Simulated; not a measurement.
# F2H4W: molecular dynamics

The plan is to follow the molecule's vibrations and see whether its bonds hold. The start is relaxed first. Runs: 150 steps of 1 fs at constant energy, with velocities drawn for 500 K; 150 steps of 1 fs at constant energy, with velocities drawn for 700 K.

Method: RKS PBE0-D4/def2-SVP.

## 1. Starting point

Bond lengths: W1–F2 1.850 Å, W1–H3 1.720 Å, W1–F4 1.850 Å, W1–H5 1.720 Å, W1–H6 1.720 Å, W1–H7 1.720 Å. Angles (14 of 15 angles, heavy atoms first): F2–W1–F4 90.0°, F2–W1–H3 90.0°, F2–W1–H5 90.0°, F2–W1–H6 90.0°, F2–W1–H7 180.0°, H3–W1–F4 90.0°, F4–W1–H5 90.0°, F4–W1–H6 180.0°, F4–W1–H7 90.0°, H3–W1–H5 180.0°, H3–W1–H6 90.0°, H3–W1–H7 90.0°, H5–W1–H6 90.0°, H5–W1–H7 90.0°.

Structure file:

```xyz
7

W     0.0000    0.0000    0.0000
F     0.0000    0.0000    1.8500
H     1.7200    0.0000    0.0000
F     0.0000    1.8500    0.0000
H    -1.7200    0.0000    0.0000
H     0.0000   -1.7200    0.0000
H     0.0000    0.0000   -1.7200
```

## 2. Relaxing the start

input.yaml reads:

```yaml
crystal:
  periodic: [false, false, false]
  atoms:
    - { symbol: W, position_ang: [0.0, 0.0, 0.0] }
    - { symbol: F, position_ang: [0.0, 0.0, 1.85] }
    - { symbol: H, position_ang: [1.72, 0.0, 0.0] }
    - { symbol: F, position_ang: [0.0, 1.85, 0.0] }
    - { symbol: H, position_ang: [-1.72, 0.0, 0.0] }
    - { symbol: H, position_ang: [0.0, -1.72, 0.0] }
    - { symbol: H, position_ang: [0.0, 0.0, -1.72] }
basis:
  gaussian: { orbitals: def2-SVP }
hamiltonian:
  xc: pbe0
  dispersion: d4
relax:
  f_tol: 0.02
  max_steps: 40
```

The run is started by

```sh
$ dft run input.yaml --threads 1 --pin off --max-ram 2048MiB --backend cpu --events-out ev --progress --plain --runs-dir out
```

Output, shortened:

```text
Warning: RAYON_NUM_THREADS=1 ignored (pool sized by the plan → 1); use --threads N
[...]
Functional definition: PBE0
[...]
854 factors; integrals over basis functions are off by at most 1.5e-4 eV
[...]
mean field -7310.77534187 eV, -268.6660383923 hartree, gradient 4.9e-5 eV, S^2 0.000000; 0 other end points of the search recorded, 0 dependent functions left out
[...]
reference -7310.77538992 eV, -268.6660401579 hartree; 18, 18 occupied and 62, 62 virtual orbitals, 854 factors
relax step   1: F+E_penalty+E_count = -7310.86880432 eV  Δ(F+E_penalty+E_count) = +0.000e0 eV  max|allowed force component| = 3.820e0 eV/Å  Δτ_max = 0.0000 Å  (33 SCF iters, accepted)
[...]
relax step   3: F+E_penalty+E_count = -7313.47162287 eV  Δ(F+E_penalty+E_count) = -1.129e0 eV  max|allowed force component| = 2.098e0 eV/Å  Δτ_max = 0.1949 Å  (40 SCF iters, accepted)
[...]
relax step   5: F+E_penalty+E_count = -7314.73202358 eV  Δ(F+E_penalty+E_count) = -3.712e-1 eV  max|allowed force component| = 7.385e-1 eV/Å  Δτ_max = 0.1528 Å  (37 SCF iters, accepted)
[...]
relax step   7: F+E_penalty+E_count = -7314.79142865 eV  Δ(F+E_penalty+E_count) = -2.948e-2 eV  max|allowed force component| = 3.789e-1 eV/Å  Δτ_max = 0.0400 Å  (33 SCF iters, accepted)
[...]
relax step   8: F+E_penalty+E_count = -7314.80026636 eV  Δ(F+E_penalty+E_count) = -8.838e-3 eV  max|allowed force component| = 9.563e-2 eV/Å  Δτ_max = 0.0274 Å  (33 SCF iters, accepted)
[...]
relax step   9: F+E_penalty+E_count = -7314.80054066 eV  Δ(F+E_penalty+E_count) = -2.743e-4 eV  max|allowed force component| = 1.105e-2 eV/Å  Δτ_max = 0.0041 Å  (34 SCF iters, accepted)
854 factors; integrals over basis functions are off by at most 4.9e-4 eV
[...]
mean field -7314.70793865 eV, -268.8105586582 hartree, gradient 2.1e-5 eV, S^2 0.000000; 1 other end points of the search recorded, 0 dependent functions left out
[...]
reference -7314.70798423 eV, -268.8105603331 hartree; 18, 18 occupied and 62, 62 virtual orbitals, 854 factors
Total energy: -7314.80058624 eV, -268.8139633944 hartree
Atom 0 at     0.000000     0.349569     0.349569 Å, force     0.000000    -0.011049    -0.011049 eV/Å
Atom 1 at    -0.000000    -0.414251     2.071577 Å, force     0.000000     0.005131    -0.005240 eV/Å
Atom 2 at     1.403945    -0.279899    -0.279899 Å, force     0.001720     0.000347     0.000347 eV/Å
Atom 3 at    -0.000000     2.071577    -0.414251 Å, force    -0.000000    -0.005240     0.005131 eV/Å
Atom 4 at    -1.403945    -0.279899    -0.279899 Å, force    -0.001720     0.000347     0.000347 eV/Å
Atom 5 at     0.000000    -1.270739    -0.046357 Å, force    -0.000000     0.006039     0.004426 eV/Å
Atom 6 at     0.000000    -0.046357    -1.270739 Å, force     0.000000     0.004426     0.006039 eV/Å
Dipole moment:     0.000000     0.205035     0.205035 e Å
```

Run time: 20 s. Hardware: 1 thread of AMD EPYC 9R45 (Zen 5), shared host; peak memory 0.17 GiB.

The steps of the relaxation:

```
step  energy from step 1 (eV)  largest force component (eV/Å)
   1                   0.0000                          3.8201
   2                  -1.4740                          1.4283
   3                  -2.6028                          2.0984
   4                  -3.4920                          1.8955
   5                  -3.8632                          0.7385
   6                  -3.8931                          0.4441
   7                  -3.9226                          0.3789
   8                  -3.9315                          0.0956
   9                  -3.9317                          0.0110
```

Step 1 is the start.

After: Bond lengths: W1–F2 1.884 Å, W1–H3 1.662 Å, W1–F4 1.884 Å, W1–H5 1.662 Å, W1–H6 1.668 Å, W1–H7 1.668 Å. Angles (14 of 15 angles, heavy atoms first): F2–W1–F4 137.8°, F2–W1–H3 101.1°, F2–W1–H5 101.1°, F2–W1–H6 79.8°, F2–W1–H7 142.3°, H3–W1–F4 101.1°, F4–W1–H5 101.1°, F4–W1–H6 142.3°, F4–W1–H7 79.8°, H3–W1–H5 115.2°, H3–W1–H6 62.8°, H3–W1–H7 62.8°, H5–W1–H6 62.8°, H5–W1–H7 62.8°.

## 3. Run 1

150 steps of 1 fs at constant energy, with velocities drawn for 500 K, from the relaxed start.

input.yaml reads:

```yaml
crystal:
  periodic: [false, false, false]
  atoms:
    - { symbol: W, position_ang: [0.0, 0.349569, 0.349569] }
    - { symbol: F, position_ang: [0.0, -0.414251, 2.071577] }
    - { symbol: H, position_ang: [1.403945, -0.279899, -0.279899] }
    - { symbol: F, position_ang: [0.0, 2.071577, -0.414251] }
    - { symbol: H, position_ang: [-1.403945, -0.279899, -0.279899] }
    - { symbol: H, position_ang: [0.0, -1.270739, -0.046357] }
    - { symbol: H, position_ang: [0.0, -0.046357, -1.270739] }
basis:
  gaussian: { orbitals: def2-SVP }
hamiltonian:
  xc: pbe0
  dispersion: d4
md:
  timestep: 1.0
  n_steps: 150
  ensemble: nve
  temperature: 500.0
  initial_velocities: maxwell_boltzmann
  seed: 596515
```

The run is started by

```sh
$ dft run input.yaml --threads 1 --pin off --max-ram 2048MiB --backend cpu --events-out ev --progress --plain --runs-dir out
```

Output, shortened:

```text
Warning: RAYON_NUM_THREADS=1 ignored (pool sized by the plan → 1); use --threads N
[...]
[... 1 set-up line as earlier in the session ...]
[...]
848 factors; integrals over basis functions are off by at most 5.3e-4 eV
[...]
mean field -7314.70793710 eV, -268.8105586014 hartree, gradient 1.1e-5 eV, S^2 0.000000; 0 other end points of the search recorded, 0 dependent functions left out
[...]
reference -7314.70798268 eV, -268.8105602763 hartree; 18, 18 occupied and 62, 62 virtual orbitals, 848 factors
md step     0: t =     0.00 fs  T =   500.0 K  F+E_penalty+E_count = -7314.80053911 eV  E_kin = 0.323150 eV  conserved = -7314.47738911 eV  (29 SCF iters)
[...]
md step    19: t =    19.00 fs  T =   261.8 K  F+E_penalty+E_count = -7314.64066530 eV  E_kin = 0.169188 eV  conserved = -7314.47147726 eV  (34 SCF iters, 15 dispersion substeps)
[...]
md step    38: t =    38.00 fs  T =   437.8 K  F+E_penalty+E_count = -7314.75990757 eV  E_kin = 0.282937 eV  conserved = -7314.47697082 eV  (32 SCF iters, 15 dispersion substeps)
[...]
md step    57: t =    57.00 fs  T =   148.4 K  F+E_penalty+E_count = -7314.56779490 eV  E_kin = 0.095894 eV  conserved = -7314.47190112 eV  (34 SCF iters, 15 dispersion substeps)
[...]
md step    74: t =    74.00 fs  T =   225.7 K  F+E_penalty+E_count = -7314.61883954 eV  E_kin = 0.145857 eV  conserved = -7314.47298222 eV  (35 SCF iters, 15 dispersion substeps)
md step    75: t =    75.00 fs  T =   267.9 K  F+E_penalty+E_count = -7314.64756006 eV  E_kin = 0.173146 eV  conserved = -7314.47441370 eV  (35 SCF iters, 15 dispersion substeps)
```

## 4. The log goes on: dynamics from the start

Output, continued, shortened:

```text
md step    76: t =    76.00 fs  T =   301.7 K  F+E_penalty+E_count = -7314.67078806 eV  E_kin = 0.194964 eV  conserved = -7314.47582386 eV  (34 SCF iters, 15 dispersion substeps)
[...]
md step    94: t =    94.00 fs  T =   207.9 K  F+E_penalty+E_count = -7314.60782676 eV  E_kin = 0.134363 eV  conserved = -7314.47346375 eV  (34 SCF iters, 15 dispersion substeps)
[...]
md step   112: t =   112.00 fs  T =   293.8 K  F+E_penalty+E_count = -7314.66381893 eV  E_kin = 0.189852 eV  conserved = -7314.47396706 eV  (33 SCF iters, 15 dispersion substeps)
[...]
md step   130: t =   130.00 fs  T =   235.3 K  F+E_penalty+E_count = -7314.62697028 eV  E_kin = 0.152102 eV  conserved = -7314.47486794 eV  (34 SCF iters, 15 dispersion substeps)
[...]
md step   150: t =   150.00 fs  T =   263.0 K  F+E_penalty+E_count = -7314.64336643 eV  E_kin = 0.169956 eV  conserved = -7314.47341020 eV  (30 SCF iters, 15 dispersion substeps)
Total energy: -7314.64341227 eV, -268.8081873576 hartree
Atom 0 at    -0.038783     0.328561     0.324199 Å, force     0.836072    -1.632267     0.298634 eV/Å
Atom 1 at     0.153832    -0.239066     2.109890 Å, force    -0.208057     0.235143    -0.383965 eV/Å
Atom 2 at     1.646692     0.050251     0.200844 Å, force    -0.992475     0.005110    -0.304599 eV/Å
Atom 3 at     0.145563     2.104916    -0.230308 Å, force     0.117338     0.101377    -0.385908 eV/Å
Atom 4 at    -1.212066    -0.607743    -0.520307 Å, force     0.513860     0.217628     0.155822 eV/Å
Atom 5 at     0.494421    -1.296403     0.134477 Å, force    -0.128053     0.679073    -0.201433 eV/Å
Atom 6 at     0.501425    -0.121732    -1.253931 Å, force    -0.138684     0.393935     0.821450 eV/Å
Dipole moment:    -0.323438     0.184240     0.115697 e Å
```

It took 4.9 min on 1 thread of AMD EPYC 9R45 (Zen 5), shared host; peak memory 0.17 GiB.

## 5. What the atoms did

The trajectory, every 8 steps (energies from step 0):

```
time (fs)  T (K)  potential energy change (meV/atom)  total energy change (meV/atom)
      0.0    500                                 0.0                            0.00
      8.0    256                                22.8                            0.28
     16.0    377                                11.4                            0.07
     24.0    321                                16.9                            0.36
     32.0    267                                21.8                            0.26
     40.0    351                                14.3                            0.48
     48.0    318                                17.3                            0.43
     56.0    191                                29.2                            0.66
     64.0    267                                22.2                            0.68
     72.0    231                                25.6                            0.71
     80.0    163                                31.9                            0.83
     88.0    282                                20.8                            0.70
     96.0    121                                35.8                            0.74
    104.0    241                                24.5                            0.64
    112.0    294                                19.5                            0.49
    120.0    188                                29.4                            0.57
    128.0    208                                27.4                            0.42
    136.0    248                                23.7                            0.44
    144.0    281                                20.7                            0.45
    150.0    263                                22.5                            0.57
```

time (fs), T (K) and a bar:
```
      0.0        500 ##############################
      7.0        304 #############
     13.0        180 ###
     20.0        305 #############
     26.0        149 
     33.0        207 #####
     39.0        414 #######################
     46.0        430 ########################
     52.0        313 ##############
     59.0        209 #####
     65.0        256 #########
     72.0        231 #######
     78.0        249 #########
     85.0        389 #####################
     91.0        369 ###################
     98.0        200 ####
    104.0        241 ########
    111.0        285 ############
    117.0        196 ####
    124.0        213 ######
    130.0        235 #######
    137.0        281 ###########
    143.0        283 ###########
    150.0        263 ##########
```

Maxima of the velocity power spectrum (cm⁻¹, relative height; resolution about 440 cm⁻¹): 780 (93), 2170 (100).

(Part 1 of 2 ends here.)
